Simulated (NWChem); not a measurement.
# Ionisation of triethylamine (C6H15N)

```xyz
22

C     -0.1387    -0.7093     2.4743
C      0.6873    -0.6371     1.2013
N     -0.0921    -0.4153     0.0000
C     -0.8977     0.7924     0.0000
C     -0.1456     2.1233     0.0000
C      0.6873    -0.6371    -1.2013
C     -0.1387    -0.7093    -2.4743
H     -0.9659    -1.4261     2.3557
H      0.4898    -1.0418     3.3141
H     -0.5682     0.2636     2.7579
H      1.4977     0.1181     1.3320
H      1.2082    -1.6006     1.0689
H     -1.5684     0.7545    -0.8731
H     -1.5684     0.7545     0.8731
H      0.4956     2.2353    -0.8885
H      0.4956     2.2353     0.8885
H     -0.8568     2.9638     0.0000
H      1.4977     0.1181    -1.3320
H      1.2082    -1.6006    -1.0689
H     -0.5682     0.2636    -2.7579
H      0.4898    -1.0418    -3.3141
H     -0.9659    -1.4261    -2.3557
```
Charge 0, spin multiplicity 1.

All runs are NWChem calculations. Structure: optimised with PBE0/def2-SVP, held to Cs symmetry and with no frequency check, so it may be a saddle point. It is one conformer; others weren't searched.

Basis set: def2-SVP. −ε marks an orbital energy of the parent.

B3LYP has NWChem's definition, with VWN1-RPA local correlation.

### Question
Order these methods by the first vertical ionisation energy they give, lowest first: −ε(HOMO) of HF, −ε(HOMO) of PBE, −ε(HOMO) of B3LYP, −ε(HOMO) of M06-2X, G0W0@PBE, G0W0@PBE0.

### Answer
−ε(HOMO) of PBE (4.36 eV), −ε(HOMO) of B3LYP (5.51 eV), G0W0@PBE (6.92 eV), −ε(HOMO) of M06-2X (7.08 eV), G0W0@PBE0 (7.29 eV), −ε(HOMO) of HF (9.22 eV)
